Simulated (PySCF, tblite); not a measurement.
# GaCl3+ (doublet): fragmentation of the cation, part 3 of 4

tblite 0.8.0 and PySCF 2.14.0. Atoms count from 0.

## 34. Fragmentation of the cation (GaCl3, [Cl][Ga]([Cl])[Cl]): PBE0-D3(BJ)/def2-TZVPP

This step combines the energies above: geometries from PBE0-D3(BJ)/def2-SVP, zero-point and thermal terms from GFN2-xTB.

What the job is given:

```
{"job": {"kind": "ms", "cap": 8, "geom": {"xc": "PBE0", "basis": "def2-SVP", "d3": "d3bj", "grid": 1}, "level": {"xc": "PBE0", "basis": "def2-TZVPP", "d3": "d3bj"}}, "charge": 0, "multiplicity": 1}
Cl    -0.740670     1.978281    -0.014716
Ga     0.008907    -0.003592    -0.013281
Cl     2.101915    -0.341971     0.031219
Cl    -1.355920    -1.625014    -0.052521
```

Output (the driver's rows laid out field by field):

```text
fragmentation thresholds of the radical cation, PBE0-D3(BJ)/def2-TZVPP // PBE0-D3(BJ)/def2-SVP

row 1
  mz                      139
  route                   bond cut
  ion                     formula Cl2Ga, charge 1, multiplicity 1, smiles [Cl][Ga]=[Cl+], kept yes, pieces 1, point_group Dinfh
  lost                    formula Cl, charge 0, multiplicity 2, smiles [Cl], kept yes, pieces 1
  threshold_ev            12.3318
  electronic_ev           12.362
  enthalpy                1192.13

row 2
  mz                      104
  route                   bond cut
  ion                     formula ClGa, charge 1, multiplicity 2, smiles [Cl+]=[Ga], kept yes, pieces 1, point_group Cinfv
  lost                    formula Cl, charge 0, multiplicity 2, smiles [Cl], kept yes, pieces 1; formula Cl, charge 0, multiplicity 2, smiles [Cl], kept yes, pieces 1
  from_mz                 139
  threshold_ev            16.2
  electronic_ev           16.2724
  enthalpy                1567.09
```

Run time: 78 s. Hardware: 1 thread of AMD EPYC 7B13, shared host.

Some single points behind these values are not shown above.

Key values:

| quantity | value |
| --- | --- |
| vertical ionisation | 11.49 eV |
| adiabatic ionisation | 11.14 eV |

Thresholds above the neutral molecule, for the routes that were computed (an m/z can be reached lower by another route):

| m/z | ion | lost | route | eV |
| --- | --- | --- | --- | --- |
| 139 | [Cl][Ga]=[Cl+] | [Cl] | bond cut | 12.33 |
| 104 | [Cl+]=[Ga] | [Cl] + [Cl] | bond cut | 16.20 |

## 35. Single point (GaCl3+ (doublet)): HSE06/def2-TZVP

Geometry: PBE0-D3(BJ)/def2-SVP, that of another charge or spin state.

What the job is given:

```
{"job": {"kind": "sp", "xc": "HSE06", "basis": "def2-TZVP", "grid": 2}, "charge": 1, "multiplicity": 2}
Cl    -0.740670     1.978281    -0.014716
Ga     0.008907    -0.003592    -0.013281
Cl     2.101915    -0.341971     0.031219
Cl    -1.355920    -1.625014    -0.052521
```

The log of the run:

```text
final grid: 48528 points
cycle   1  E = -3304.5909968339  dE =  9.489e-09  |g| = 1.099e-04  |ddm| = 1.768e-04
cycle   2  E = -3304.5909964280  dE =  4.059e-07  |g| = 7.212e-04  |ddm| = 1.163e-03
cycle   3  E = -3304.5909968436  dE = -4.156e-07  |g| = 6.932e-06  |ddm| = 1.005e-03
cycle   4  E = -3304.5909968436  dE = -2.046e-11  |g| = 4.189e-06  |ddm| = 1.335e-05
converged SCF energy = -3304.5909968436
```

Run time: 94 s. Hardware: 1 thread of AMD EPYC 7B13, shared host.

## 36. Single point (GaCl₃): HSE06/def2-TZVP

Geometry: PBE0-D3(BJ)/def2-SVP, that of another charge or spin state.

What the job is given:

```
{"job": {"kind": "sp", "xc": "HSE06", "basis": "def2-TZVP", "grid": 2}, "charge": 0, "multiplicity": 1}
Cl    -0.807893     1.773879     0.019326
Ga     0.322869    -0.103240    -0.030929
Cl     2.256169    -0.797001    -0.045717
Cl    -1.728195    -0.859250    -0.039777
```

The log of the run:

```text
coarse grid: 26368 points
cycle   1  E = -3304.8355100581  dE = -5.309e-02  |g| = 9.583e-01  |ddm| = 1.984e+00
cycle   2  E = -3304.5669107532  dE =  2.686e-01  |g| = 1.609e+00  |ddm| = 1.705e+00
cycle   3  E = -3304.9635091232  dE = -3.966e-01  |g| = 1.233e-01  |ddm| = 1.177e+00
cycle   4  E = -3304.9662790545  dE = -2.770e-03  |g| = 5.924e-02  |ddm| = 1.471e-01
cycle   5  E = -3304.9672972102  dE = -1.018e-03  |g| = 4.248e-03  |ddm| = 5.627e-02
cycle   6  E = -3304.9673007070  dE = -3.497e-06  |g| = 2.279e-03  |ddm| = 5.582e-03
final grid: 48528 points
cycle   7  E = -3304.9671515600  dE =  6.845e-07  |g| = 2.937e-03  |ddm| = 4.632e-03
cycle   8  E = -3304.9671499958  dE =  1.564e-06  |g| = 4.049e-03  |ddm| = 5.721e-03
cycle   9  E = -3304.9671536383  dE = -3.643e-06  |g| = 4.476e-04  |ddm| = 3.306e-03
cycle  10  E = -3304.9671536658  dE = -2.753e-08  |g| = 7.301e-05  |ddm| = 3.193e-04
cycle  11  E = -3304.9671536668  dE = -1.008e-09  |g| = 4.818e-06  |ddm| = 5.651e-05
converged SCF energy = -3304.9671536668
```

It took 14 s on 1 thread of AMD EPYC 7B13, shared host.

## 37. Single point (GaCl3+ (doublet)): HSE06/def2-TZVP

Geometry: PBE0-D3(BJ)/def2-SVP.

What the job is given:

```
{"job": {"kind": "sp", "xc": "HSE06", "basis": "def2-TZVP", "grid": 2}, "charge": 1, "multiplicity": 2}
Cl    -0.807893     1.773879     0.019326
Ga     0.322869    -0.103240    -0.030929
Cl     2.256169    -0.797001    -0.045717
Cl    -1.728195    -0.859250    -0.039777
```

The log of the run:

```text
final grid: 48528 points
cycle   1  E = -3304.1694400236  dE =  3.883e-01  |g| = 6.714e-01  |ddm| = 1.030e+00
cycle   2  E = -3299.8893382902  dE =  4.280e+00  |g| = 2.559e+00  |ddm| = 3.029e+00
cycle   3  E = -3304.4082788291  dE = -4.519e+00  |g| = 5.626e-01  |ddm| = 2.678e+00
cycle   4  E = -3304.5543320723  dE = -1.461e-01  |g| = 2.718e-01  |ddm| = 4.177e-01
cycle   5  E = -3304.5840376016  dE = -2.971e-02  |g| = 1.561e-01  |ddm| = 1.906e-01
cycle   6  E = -3304.5959783486  dE = -1.194e-02  |g| = 9.430e-02  |ddm| = 1.460e-01
cycle   7  E = -3304.6014183217  dE = -5.440e-03  |g| = 3.606e-02  |ddm| = 9.126e-02
cycle   8  E = -3304.6022511286  dE = -8.328e-04  |g| = 1.002e-02  |ddm| = 3.321e-02
cycle   9  E = -3304.6022976133  dE = -4.648e-05  |g| = 5.007e-03  |ddm| = 8.202e-03
cycle  10  E = -3304.6023164525  dE = -1.884e-05  |g| = 3.375e-04  |ddm| = 5.855e-03
cycle  11  E = -3304.6023165352  dE = -8.261e-08  |g| = 1.924e-04  |ddm| = 5.336e-04
cycle  12  E = -3304.6023165721  dE = -3.695e-08  |g| = 4.060e-05  |ddm| = 1.844e-04
cycle  13  E = -3304.6023165808  dE = -8.719e-09  |g| = 1.913e-05  |ddm| = 1.093e-04
converged SCF energy = -3304.6023165808
```

It took 21 s on 1 thread of AMD EPYC 7B13, shared host.

## 38. Single point (GaCl₂+): HSE06/def2-TZVP

Geometry: PBE0-D3(BJ)/def2-SVP.

What the job is given:

```
{"job": {"kind": "sp", "xc": "HSE06", "basis": "def2-TZVP", "grid": 2}, "charge": 1, "multiplicity": 1}
Ga     0.259409    -0.658882    -0.019898
Cl     2.171138     0.048086    -0.005859
Cl    -1.652682    -1.364857    -0.033933
```

The log of the run:

```text
coarse grid: 20048 points
cycle   1  E = -2844.4175422723  dE =  2.340e-01  |g| = 9.601e-01  |ddm| = 1.887e+00
cycle   2  E = -2844.1507312780  dE =  2.668e-01  |g| = 1.621e+00  |ddm| = 1.803e+00
cycle   3  E = -2844.5390612444  dE = -3.883e-01  |g| = 1.481e-01  |ddm| = 1.227e+00
cycle   4  E = -2844.5426736140  dE = -3.612e-03  |g| = 5.510e-02  |ddm| = 1.664e-01
cycle   5  E = -2844.5435638335  dE = -8.902e-04  |g| = 6.354e-03  |ddm| = 6.340e-02
cycle   6  E = -2844.5435744674  dE = -1.063e-05  |g| = 1.541e-03  |ddm| = 6.406e-03
cycle   7  E = -2844.5435749520  dE = -4.846e-07  |g| = 1.138e-04  |ddm| = 1.195e-03
final grid: 36784 points
cycle   8  E = -2844.5434978613  dE = -7.833e-08  |g| = 3.957e-04  |ddm| = 1.060e-03
cycle   9  E = -2844.5434978085  dE =  5.274e-08  |g| = 4.875e-04  |ddm| = 7.463e-04
cycle  10  E = -2844.5434978602  dE = -5.167e-08  |g| = 1.149e-04  |ddm| = 4.868e-04
cycle  11  E = -2844.5434978625  dE = -2.263e-09  |g| = 1.013e-05  |ddm| = 7.147e-05
converged SCF energy = -2844.5434978625
```

Run time: 8.2 s. Hardware: 1 thread of AMD EPYC 7B13, shared host.

## 39. Single point (GaCl+ (doublet)): HSE06/def2-TZVP

Geometry: PBE0-D3(BJ)/def2-SVP.

What the job is given:

```
{"job": {"kind": "sp", "xc": "HSE06", "basis": "def2-TZVP", "grid": 2}, "charge": 1, "multiplicity": 2}
Ga     0.245407    -0.555872    -0.188106
Cl    -1.633159    -1.465326     0.105978
```

The log of the run:

```text
coarse grid: 13736 points
cycle   1  E = -2384.2797498866  dE = -4.513e-03  |g| = 5.967e-01  |ddm| = 1.062e+00
cycle   2  E = -2383.9311291616  dE =  3.486e-01  |g| = 1.097e+00  |ddm| = 1.340e+00
cycle   3  E = -2384.3686351460  dE = -4.375e-01  |g| = 1.861e-01  |ddm| = 9.571e-01
cycle   4  E = -2384.3846307051  dE = -1.600e-02  |g| = 5.045e-02  |ddm| = 2.287e-01
cycle   5  E = -2384.3862293509  dE = -1.599e-03  |g| = 6.832e-03  |ddm| = 4.951e-02
cycle   6  E = -2384.3862551394  dE = -2.579e-05  |g| = 3.027e-03  |ddm| = 8.351e-03
cycle   7  E = -2384.3862613097  dE = -6.170e-06  |g| = 5.730e-04  |ddm| = 3.561e-03
final grid: 25040 points
cycle   8  E = -2384.3861779008  dE = -1.734e-07  |g| = 7.631e-04  |ddm| = 2.047e-03
cycle   9  E = -2384.3861770851  dE =  8.157e-07  |g| = 1.355e-03  |ddm| = 2.221e-03
cycle  10  E = -2384.3861783195  dE = -1.234e-06  |g| = 1.541e-04  |ddm| = 1.467e-03
cycle  11  E = -2384.3861783259  dE = -6.383e-09  |g| = 5.615e-05  |ddm| = 1.151e-04
converged SCF energy = -2384.3861783259
```

Wall time 5.5 s (1 thread of AMD EPYC 7B13, shared host).

## 40. Fragmentation of the cation (GaCl₃, [Cl][Ga]([Cl])[Cl]): HSE06/def2-TZVP

This step combines the energies above: geometries from PBE0-D3(BJ)/def2-SVP, zero-point and thermal terms from GFN2-xTB.

What the job is given:

```
{"job": {"kind": "ms", "cap": 8, "geom": {"xc": "PBE0", "basis": "def2-SVP", "d3": "d3bj", "grid": 1}, "level": {"xc": "HSE06", "basis": "def2-TZVP"}}, "charge": 0, "multiplicity": 1}
Cl    -0.740670     1.978281    -0.014716
Ga     0.008907    -0.003592    -0.013281
Cl     2.101915    -0.341971     0.031219
Cl    -1.355920    -1.625014    -0.052521
```

Output (the driver's rows laid out field by field):

```text
fragmentation thresholds of the radical cation, HSE06/def2-TZVP // PBE0-D3(BJ)/def2-SVP

row 1
  mz                      139
  route                   bond cut
  ion                     formula Cl2Ga, charge 1, multiplicity 1, smiles [Cl][Ga]=[Cl+], kept yes, pieces 1, point_group Dinfh
  lost                    formula Cl, charge 0, multiplicity 2, smiles [Cl], kept yes, pieces 1
  threshold_ev            12.2807
  electronic_ev           12.3109
  enthalpy                1187.19

row 2
  mz                      104
  route                   bond cut
  ion                     formula ClGa, charge 1, multiplicity 2, smiles [Cl+]=[Ga], kept yes, pieces 1, point_group Cinfv
  lost                    formula Cl, charge 0, multiplicity 2, smiles [Cl], kept yes, pieces 1; formula Cl, charge 0, multiplicity 2, smiles [Cl], kept yes, pieces 1
  from_mz                 139
  threshold_ev            16.0833
  electronic_ev           16.1558
  enthalpy                1555.83
```

Run time: 2.6 min. Hardware: 1 thread of AMD EPYC 7B13, shared host.

Some single points behind these values are not shown above.

From this job:

| quantity | value |
| --- | --- |
| vertical ionisation | 11.45 eV |
| adiabatic ionisation | 11.13 eV |

Thresholds above the neutral molecule, for the routes that were computed (an m/z can be reached lower by another route):

| m/z | ion | lost | route | eV |
| --- | --- | --- | --- | --- |
| 139 | [Cl][Ga]=[Cl+] | [Cl] | bond cut | 12.28 |
| 104 | [Cl+]=[Ga] | [Cl] + [Cl] | bond cut | 16.08 |

## 41. Single point (GaCl₃+ (doublet)): PBE0-D3(BJ)/def2-SVP

Geometry: PBE0-D3(BJ)/def2-SVP, that of another charge or spin state.

What the job is given:

```
{"job": {"kind": "sp", "xc": "PBE0", "basis": "def2-SVP", "d3": "d3bj", "grid": 2}, "charge": 1, "multiplicity": 2}
Cl    -0.740670     1.978281    -0.014716
Ga     0.008907    -0.003592    -0.013281
Cl     2.101915    -0.341971     0.031219
Cl    -1.355920    -1.625014    -0.052521
```

The log of the run:

```text
final grid: 48528 points
cycle   1  E = -3303.8210028127  dE =  4.675e-10  |g| = 2.849e-05  |ddm| = 6.025e-05
converged SCF energy = -3303.8210028127
```

Run time: 22 s. Hardware: 1 thread of AMD EPYC 7B13, shared host.

## 42. Single point (GaCl₃): PBE0-D3(BJ)/def2-SVP

Geometry: PBE0-D3(BJ)/def2-SVP, that of another charge or spin state.

What the job is given:

```
{"job": {"kind": "sp", "xc": "PBE0", "basis": "def2-SVP", "d3": "d3bj", "grid": 2}, "charge": 0, "multiplicity": 1}
Cl    -0.807893     1.773879     0.019326
Ga     0.322869    -0.103240    -0.030929
Cl     2.256169    -0.797001    -0.045717
Cl    -1.728195    -0.859250    -0.039777
```

The log of the run:

```text
coarse grid: 26368 points
cycle   1  E = -3304.0889563994  dE = -1.333e-01  |g| = 6.993e-01  |ddm| = 2.442e+00
cycle   2  E = -3303.9412999149  dE =  1.477e-01  |g| = 1.101e+00  |ddm| = 1.954e+00
cycle   3  E = -3304.1966685883  dE = -2.554e-01  |g| = 3.795e-02  |ddm| = 1.232e+00
cycle   4  E = -3304.1969409856  dE = -2.724e-04  |g| = 2.184e-02  |ddm| = 6.918e-02
cycle   5  E = -3304.1970809538  dE = -1.400e-04  |g| = 3.522e-03  |ddm| = 2.994e-02
cycle   6  E = -3304.1970839730  dE = -3.019e-06  |g| = 6.086e-04  |ddm| = 4.928e-03
final grid: 48528 points
cycle   7  E = -3304.1970489557  dE = -3.765e-09  |g| = 7.053e-04  |ddm| = 1.606e-03
cycle   8  E = -3304.1970489055  dE =  5.019e-08  |g| = 8.766e-04  |ddm| = 1.760e-03
cycle   9  E = -3304.1970490798  dE = -1.743e-07  |g| = 6.914e-05  |ddm| = 9.363e-04
cycle  10  E = -3304.1970490807  dE = -9.168e-10  |g| = 1.039e-05  |ddm| = 7.578e-05
converged SCF energy = -3304.1970490807
```

Wall time 1.8 s (1 thread of AMD EPYC 7B13, shared host).

## 43. Single point (GaCl3+ (doublet)): PBE0-D3(BJ)/def2-SVP

Geometry: PBE0-D3(BJ)/def2-SVP.

What the job is given:

```
{"job": {"kind": "sp", "xc": "PBE0", "basis": "def2-SVP", "d3": "d3bj", "grid": 2}, "charge": 1, "multiplicity": 2}
Cl    -0.807893     1.773879     0.019326
Ga     0.322869    -0.103240    -0.030929
Cl     2.256169    -0.797001    -0.045717
Cl    -1.728195    -0.859250    -0.039777
```

The log of the run:

```text
final grid: 48528 points
cycle   1  E = -3303.4648865755  dE =  3.296e-01  |g| = 5.797e-01  |ddm| = 1.261e+00
cycle   2  E = -3301.7908237500  dE =  1.674e+00  |g| = 1.603e+00  |ddm| = 3.177e+00
cycle   3  E = -3303.7295938673  dE = -1.939e+00  |g| = 3.868e-01  |ddm| = 2.731e+00
cycle   4  E = -3303.8057664537  dE = -7.617e-02  |g| = 2.002e-01  |ddm| = 4.375e-01
cycle   5  E = -3303.8243282820  dE = -1.856e-02  |g| = 1.015e-01  |ddm| = 1.664e-01
cycle   6  E = -3303.8311898248  dE = -6.862e-03  |g| = 4.656e-02  |ddm| = 1.060e-01
cycle   7  E = -3303.8326566650  dE = -1.467e-03  |g| = 2.004e-02  |ddm| = 6.638e-02
cycle   8  E = -3303.8329449873  dE = -2.883e-04  |g| = 5.896e-03  |ddm| = 3.111e-02
cycle   9  E = -3303.8329684256  dE = -2.344e-05  |g| = 1.051e-03  |ddm| = 7.664e-03
cycle  10  E = -3303.8329699543  dE = -1.529e-06  |g| = 3.057e-04  |ddm| = 2.708e-03
cycle  11  E = -3303.8329700992  dE = -1.449e-07  |g| = 1.190e-04  |ddm| = 8.015e-04
cycle  12  E = -3303.8329701441  dE = -4.486e-08  |g| = 3.826e-05  |ddm| = 5.969e-04
cycle  13  E = -3303.8329701499  dE = -5.868e-09  |g| = 2.220e-05  |ddm| = 2.117e-04
converged SCF energy = -3303.8329701499
```

Wall time 4 s (1 thread of AMD EPYC 7B13, shared host).

## 44. Single point (GaCl2+): PBE0-D3(BJ)/def2-SVP

Geometry: PBE0-D3(BJ)/def2-SVP.

What the job is given:

```
{"job": {"kind": "sp", "xc": "PBE0", "basis": "def2-SVP", "d3": "d3bj", "grid": 2}, "charge": 1, "multiplicity": 1}
Ga     0.259409    -0.658882    -0.019898
Cl     2.171138     0.048086    -0.005859
Cl    -1.652682    -1.364857    -0.033933
```

The log of the run:

```text
coarse grid: 20048 points
cycle   1  E = -2843.8455819862  dE =  1.654e-01  |g| = 6.851e-01  |ddm| = 2.310e+00
cycle   2  E = -2843.7001597751  dE =  1.454e-01  |g| = 1.098e+00  |ddm| = 2.146e+00
cycle   3  E = -2843.9452692382  dE = -2.451e-01  |g| = 5.952e-02  |ddm| = 1.326e+00
cycle   4  E = -2843.9458244837  dE = -5.552e-04  |g| = 2.600e-02  |ddm| = 9.226e-02
cycle   5  E = -2843.9460263763  dE = -2.019e-04  |g| = 3.277e-03  |ddm| = 3.987e-02
cycle   6  E = -2843.9460298060  dE = -3.430e-06  |g| = 6.057e-04  |ddm| = 4.774e-03
final grid: 36784 points
cycle   7  E = -2843.9460369396  dE = -1.039e-08  |g| = 6.937e-04  |ddm| = 1.288e-03
cycle   8  E = -2843.9460368617  dE =  7.791e-08  |g| = 9.914e-04  |ddm| = 1.473e-03
cycle   9  E = -2843.9460370131  dE = -1.514e-07  |g| = 4.701e-05  |ddm| = 9.332e-04
cycle  10  E = -2843.9460370137  dE = -6.366e-10  |g| = 8.005e-06  |ddm| = 6.585e-05
converged SCF energy = -2843.9460370137
```

Wall time 1.3 s (1 thread of AMD EPYC 7B13, shared host).

## 45. Single point (GaCl+ (doublet)): PBE0-D3(BJ)/def2-SVP

Geometry: PBE0-D3(BJ)/def2-SVP.

What the job is given:

```
{"job": {"kind": "sp", "xc": "PBE0", "basis": "def2-SVP", "d3": "d3bj", "grid": 2}, "charge": 1, "multiplicity": 2}
Ga     0.245407    -0.555872    -0.188106
Cl    -1.633159    -1.465326     0.105978
```

The log of the run:

```text
coarse grid: 13736 points
cycle   1  E = -2383.8875205034  dE = -6.958e-02  |g| = 3.907e-01  |ddm| = 1.232e+00
cycle   2  E = -2383.7278806975  dE =  1.596e-01  |g| = 6.906e-01  |ddm| = 1.369e+00
cycle   3  E = -2383.9620451686  dE = -2.342e-01  |g| = 8.176e-02  |ddm| = 8.426e-01
cycle   4  E = -2383.9647335117  dE = -2.688e-03  |g| = 2.845e-02  |ddm| = 1.300e-01
cycle   5  E = -2383.9653337051  dE = -6.002e-04  |g| = 3.357e-03  |ddm| = 4.252e-02
cycle   6  E = -2383.9653429544  dE = -9.249e-06  |g| = 1.270e-03  |ddm| = 6.607e-03
final grid: 25040 points
cycle   7  E = -2383.9653287303  dE = -1.030e-06  |g| = 9.179e-04  |ddm| = 2.597e-03
cycle   8  E = -2383.9653289578  dE = -2.275e-07  |g| = 7.836e-04  |ddm| = 1.402e-03
cycle   9  E = -2383.9653291734  dE = -2.156e-07  |g| = 1.587e-04  |ddm| = 6.551e-04
cycle  10  E = -2383.9653291862  dE = -1.282e-08  |g| = 4.926e-05  |ddm| = 1.851e-04
cycle  11  E = -2383.9653291907  dE = -4.491e-09  |g| = 2.834e-05  |ddm| = 2.424e-04
converged SCF energy = -2383.9653291907
```

It took 1.2 s on 1 thread of AMD EPYC 7B13, shared host.

## 46. Fragmentation of the cation (GaCl₃, [Cl][Ga]([Cl])[Cl]): PBE0-D3(BJ)/def2-SVP

This step combines the energies above: geometries from PBE0-D3(BJ)/def2-SVP, zero-point and thermal terms from GFN2-xTB.

What the job is given:

```
{"job": {"kind": "ms", "cap": 8, "geom": {"xc": "PBE0", "basis": "def2-SVP", "d3": "d3bj", "grid": 1}, "level": {"xc": "PBE0", "basis": "def2-SVP", "d3": "d3bj"}}, "charge": 0, "multiplicity": 1}
Cl    -0.740670     1.978281    -0.014716
Ga     0.008907    -0.003592    -0.013281
Cl     2.101915    -0.341971     0.031219
Cl    -1.355920    -1.625014    -0.052521
```

Output (the driver's rows laid out field by field):

```text
fragmentation thresholds of the radical cation, PBE0-D3(BJ)/def2-SVP // PBE0-D3(BJ)/def2-SVP

row 1
  mz                      139
  route                   bond cut
  ion                     formula Cl2Ga, charge 1, multiplicity 1, smiles [Cl][Ga]=[Cl+], kept yes, pieces 1, point_group Dinfh
  lost                    formula Cl, charge 0, multiplicity 2, smiles [Cl], kept yes, pieces 1
  threshold_ev            12.4363
  electronic_ev           12.4665
  enthalpy                1202.21

row 2
  mz                      104
  route                   bond cut
  ion                     formula ClGa, charge 1, multiplicity 2, smiles [Cl+]=[Ga], kept yes, pieces 1, point_group Cinfv
  lost                    formula Cl, charge 0, multiplicity 2, smiles [Cl], kept yes, pieces 1; formula Cl, charge 0, multiplicity 2, smiles [Cl], kept yes, pieces 1
  from_mz                 139
  threshold_ev            16.2626
  electronic_ev           16.335
  enthalpy                1573.13
```

It took 34 s on 1 thread of AMD EPYC 7B13, shared host.

Some single points behind these values are not shown above.

Key values:

| quantity | value |
| --- | --- |
| vertical ionisation | 11.48 eV |
| adiabatic ionisation | 11.13 eV |

Thresholds above the neutral molecule, for the routes that were computed (an m/z can be reached lower by another route):

| m/z | ion | lost | route | eV |
| --- | --- | --- | --- | --- |
| 139 | [Cl][Ga]=[Cl+] | [Cl] | bond cut | 12.44 |
| 104 | [Cl+]=[Ga] | [Cl] + [Cl] | bond cut | 16.26 |

## 47. Single point (GaCl3+ (doublet)): PBE0-D3(BJ)/6-31G*

Geometry: PBE0-D3(BJ)/def2-SVP, that of another charge or spin state.

What the job is given:

```
{"job": {"kind": "sp", "xc": "PBE0", "basis": "6-31G*", "d3": "d3bj", "grid": 2}, "charge": 1, "multiplicity": 2}
Cl    -0.740670     1.978281    -0.014716
Ga     0.008907    -0.003592    -0.013281
Cl     2.101915    -0.341971     0.031219
Cl    -1.355920    -1.625014    -0.052521
```

The log of the run:

```text
final grid: 48528 points
cycle   1  E = -3304.1571540921  dE =  1.981e-09  |g| = 5.254e-05  |ddm| = 1.193e-04
converged SCF energy = -3304.1571540921
```

It took 23 s on 1 thread of AMD EPYC 7B13, shared host.

## 48. Single point (GaCl3): PBE0-D3(BJ)/6-31G*

Geometry: PBE0-D3(BJ)/def2-SVP, that of another charge or spin state.

What the job is given:

```
{"job": {"kind": "sp", "xc": "PBE0", "basis": "6-31G*", "d3": "d3bj", "grid": 2}, "charge": 0, "multiplicity": 1}
Cl    -0.807893     1.773879     0.019326
Ga     0.322869    -0.103240    -0.030929
Cl     2.256169    -0.797001    -0.045717
Cl    -1.728195    -0.859250    -0.039777
```

The log of the run:

```text
coarse grid: 26368 points
cycle   1  E = -3304.4234993804  dE = -5.913e-02  |g| = 7.030e-01  |ddm| = 2.587e+00
cycle   2  E = -3304.2821175246  dE =  1.414e-01  |g| = 1.108e+00  |ddm| = 2.246e+00
cycle   3  E = -3304.5338278997  dE = -2.517e-01  |g| = 3.758e-02  |ddm| = 1.366e+00
cycle   4  E = -3304.5340758426  dE = -2.479e-04  |g| = 2.284e-02  |ddm| = 8.373e-02
cycle   5  E = -3304.5342462819  dE = -1.704e-04  |g| = 3.865e-03  |ddm| = 3.801e-02
cycle   6  E = -3304.5342508712  dE = -4.589e-06  |g| = 7.895e-04  |ddm| = 6.866e-03
final grid: 48528 points
cycle   7  E = -3304.5342431637  dE =  3.722e-08  |g| = 9.814e-04  |ddm| = 2.439e-03
cycle   8  E = -3304.5342430389  dE =  1.248e-07  |g| = 1.294e-03  |ddm| = 2.843e-03
cycle   9  E = -3304.5342433975  dE = -3.586e-07  |g| = 9.015e-05  |ddm| = 1.513e-03
cycle  10  E = -3304.5342433992  dE = -1.672e-09  |g| = 1.185e-05  |ddm| = 1.041e-04
converged SCF energy = -3304.5342433992
```

It took 2.3 s on 1 thread of AMD EPYC 7B13, shared host.

(Part 3 of 4 ends here.)
